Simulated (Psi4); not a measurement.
# SiHCl3 (trichlorosilane) at MN15/cc-pVTZ (sweep point 2)

What is the vertical ionisation energy of SiHCl3 (trichlorosilane) at MN15/cc-pVTZ (sweep point 2)? 

The results are computed with Psi4 1.11.

### 1 The molecule

The species is SiHCl3 (5 atoms), meant as a singlet with charge 0. SMILES: `Cl[SiH](Cl)Cl`. The coordinates come from a PBE0-D4/def2-TZVP relaxation.

Bond lengths: Cl1–Si2 2.030 Å, Si2–Cl3 2.030 Å, Si2–Cl4 2.030 Å, Si2–H5 1.469 Å. Angles: Cl1–Si2–Cl3 109.5°, Cl1–Si2–Cl4 109.5°, Cl3–Si2–Cl4 109.5°, Cl1–Si2–H5 109.5°, Cl3–Si2–H5 109.4°, Cl4–Si2–H5 109.4°.

### 2 The energy at MN15/cc-pVTZ (sweep point 2)

Input file cl3hsi.py:

```python
import psi4

psi4.set_memory('1600 MB')
psi4.set_num_threads(1)
psi4.set_output_file('output.dat', False)

mol = psi4.geometry("""
0 1
Cl     1.690930    -0.571430     0.891880
Si    -0.081300    -0.012690     0.075440
Cl     0.017700     1.933700    -0.491290
Cl    -0.476020    -1.170520    -1.544190
H     -1.151310    -0.179060     1.068150
units angstrom
symmetry c1
""")

psi4.set_options({
    'basis': 'cc-pVTZ',
    'puream': True,
    'scf_type': 'pk',
    'dft_radial_points': 99,
    'dft_spherical_points': 590,
})

E, wfn = psi4.energy("mn15", molecule=mol, return_wfn=True)
print('E =', round(E, 9))
```

Started as:

```console
$ python cl3hsi.py
```

output.dat:

```text
[...]
  Running in c1 symmetry.
[...]
  Nuclear repulsion =  338.990847764318517
[...]
  Multiplicity = 1
[...]
  Nalpha       = 33
  Nbeta        = 33
[...]
    Number of basis functions: 150
[...]
   @RKS iter   1: -1670.44632981505015   -1.04463e-02   2.55654e-03 DIIS/ADIIS
[...]
   @RKS iter   7: -1670.49858134749638   -5.80881e-08   7.14883e-07 DIIS
[...]
    Orbital Energies [Eh]
    ---------------------
    Doubly Occupied:
       1A   -100.447958     2A   -100.447942     3A   -100.447936
       4A    -65.421205     5A     -9.204483     6A     -9.204430
       7A     -9.204425     8A     -7.230407     9A     -7.230406
      10A     -7.230400    11A     -7.222493    12A     -7.222493
      13A     -7.222487    14A     -7.222425    15A     -7.222425
      16A     -7.222419    17A     -5.271850    18A     -3.798864
      19A     -3.798864    20A     -3.795412    21A     -0.914449
      22A     -0.875006    23A     -0.875005    24A     -0.589529
      25A     -0.478972    26A     -0.477726    27A     -0.477724
      28A     -0.411740    29A     -0.411738    30A     -0.389986
      31A     -0.389984    32A     -0.381823    33A     -0.375264
[...]
  @RKS Final Energy: -1670.49858134749638
   => Energetics <=
    Nuclear Repulsion Energy =            338.9908477643185165
    One-Electron Energy =               -2983.5448539694125429
    Two-Electron Energy =                1034.2488735613073914
    DFT Exchange-Correlation Energy =     -60.1934487037097696
    Empirical Dispersion Energy =           0.0000000000000000
    VV10 Nonlocal Energy =                  0.0000000000000000
    Total Energy =                      -1670.4985813474963834
[...]
 Multipole Moments:
 ------------------------------------------------------------------------------------
     Multipole            Electronic (a.u.)      Nuclear  (a.u.)        Total (a.u.)
 ------------------------------------------------------------------------------------
 L = 1.  Multiply by 2.5417464519 to convert [e a0] to [Debye]
 Dipole X            :          1.4468772           -1.6800177           -0.2331405
 Dipole Y            :          0.2249908           -0.2613269           -0.0363361
 Dipole Z            :         -1.3423577            1.5586836            0.2163260
 Magnitude           :                                                    0.3201121
[...]
```

Standard output:

```text
E = -1670.498581347
```

Run time: 2.1 min. Hardware: 1 thread of Intel Xeon at 2.70GHz, shared host; peak memory 1.5 GiB.

### 3 The doublet cation at the same level

Input file cl3hsi.py:

```python
import psi4

psi4.set_memory('1600 MB')
psi4.set_num_threads(1)
psi4.set_output_file('psi4.out', False)

mol = psi4.geometry("""
1 2
Cl     1.690930    -0.571430     0.891880
Si    -0.081300    -0.012690     0.075440
Cl     0.017700     1.933700    -0.491290
Cl    -0.476020    -1.170520    -1.544190
H     -1.151310    -0.179060     1.068150
units angstrom
symmetry c1
""")

psi4.set_options({
    'basis': 'cc-pVTZ',
    'reference': 'uks',
    'puream': True,
    'scf_type': 'pk',
    'dft_radial_points': 99,
    'dft_spherical_points': 590,
    'maxiter': 100,
})

e_tot = psi4.energy("mn15")
print(f'mn15 energy: {e_tot:.10f} Eh')
```

Started as:

```console
$ python cl3hsi.py
```

psi4.out:

```text
[...]
  Running in c1 symmetry.
[...]
  Nuclear repulsion =  338.990847764318517
[...]
  Multiplicity = 2
[...]
  Nalpha       = 33
  Nbeta        = 32
[...]
    Number of basis functions: 150
[...]
   @UKS iter   1: -1670.04444201469050    3.91442e-01   1.74645e-03 DIIS/ADIIS
[...]
   @UKS iter   7: -1670.06535151529647   -4.51211e-07   8.20155e-07 DIIS
[...]
   @S^2 Observed:                7.560999784E-01
[...]
    Orbital Energies [Eh]
    ---------------------
    Alpha Occupied:
       1A   -100.701441     2A   -100.701425     3A   -100.701352
       4A    -65.632876     5A     -9.454631     6A     -9.454586
       7A     -9.454532     8A     -7.479471     9A     -7.479463
      10A     -7.479399    11A     -7.477783    12A     -7.477775
      13A     -7.477711    14A     -7.469158    15A     -7.469151
      16A     -7.469088    17A     -5.484077    18A     -4.011344
      19A     -4.011344    20A     -4.006568    21A     -1.150078
      22A     -1.113120    23A     -1.113099    24A     -0.808940
      25A     -0.706521    26A     -0.706509    27A     -0.691758
      28A     -0.647710    29A     -0.647703    30A     -0.619762
      31A     -0.619745    32A     -0.617689    33A     -0.595466
[...]
  @UKS Final Energy: -1670.06535151529647
   => Energetics <=
    Nuclear Repulsion Energy =            338.9908477643185165
    One-Electron Energy =               -2968.0473802043675278
    Two-Electron Energy =                1018.9706102287981366
    DFT Exchange-Correlation Energy =     -59.9794293040455884
    Empirical Dispersion Energy =           0.0000000000000000
    VV10 Nonlocal Energy =                  0.0000000000000000
    Total Energy =                      -1670.0653515152964701
[...]
 Multipole Moments:
 ------------------------------------------------------------------------------------
     Multipole            Electronic (a.u.)      Nuclear  (a.u.)        Total (a.u.)
 ------------------------------------------------------------------------------------
 L = 1.  Multiply by 2.5417464519 to convert [e a0] to [Debye]
 Dipole X            :          1.4721421           -1.6800177           -0.2078756
 Dipole Y            :          0.2296121           -0.2613269           -0.0317148
 Dipole Z            :         -1.3659196            1.5586836            0.1927641
 Magnitude           :                                                    0.2852649
[...]
```

The script printed:

```text
mn15 energy: -1670.0653515153 Eh
```

It took 2.4 min on 1 thread of Intel Xeon at 2.70GHz, shared host; peak memory 1.5 GiB.

### 4 What came out

At MN15/cc-pVTZ (sweep point 2):

| quantity | value |
| --- | --- |
| singlet SiHCl3: total energy | -1670.49858 Eh |
| singlet SiHCl3: dipole moment | 0.81 D |
| singlet SiHCl3: HOMO energy | -10.21 eV |
| singlet SiHCl3: LUMO energy | 0.64 eV |
| singlet SiHCl3: HOMO–LUMO gap | 10.85 eV |
| doublet cation: total energy | -1670.06535 Eh |
| doublet cation: HOMO energy (highest over α and β) | -16.07 eV |
| doublet cation: LUMO energy (lowest over α and β) | -13.36 eV |
| doublet cation: ⟨S²⟩ | 0.756 |
| vertical ionisation energy (to the doublet cation) | 11.789 eV |

What this shows: The vertical ionisation energy comes to 11.79 eV (1137 kJ/mol). The negative HOMO energy of the first species, 10.21 eV, lies 1.58 eV below that difference.
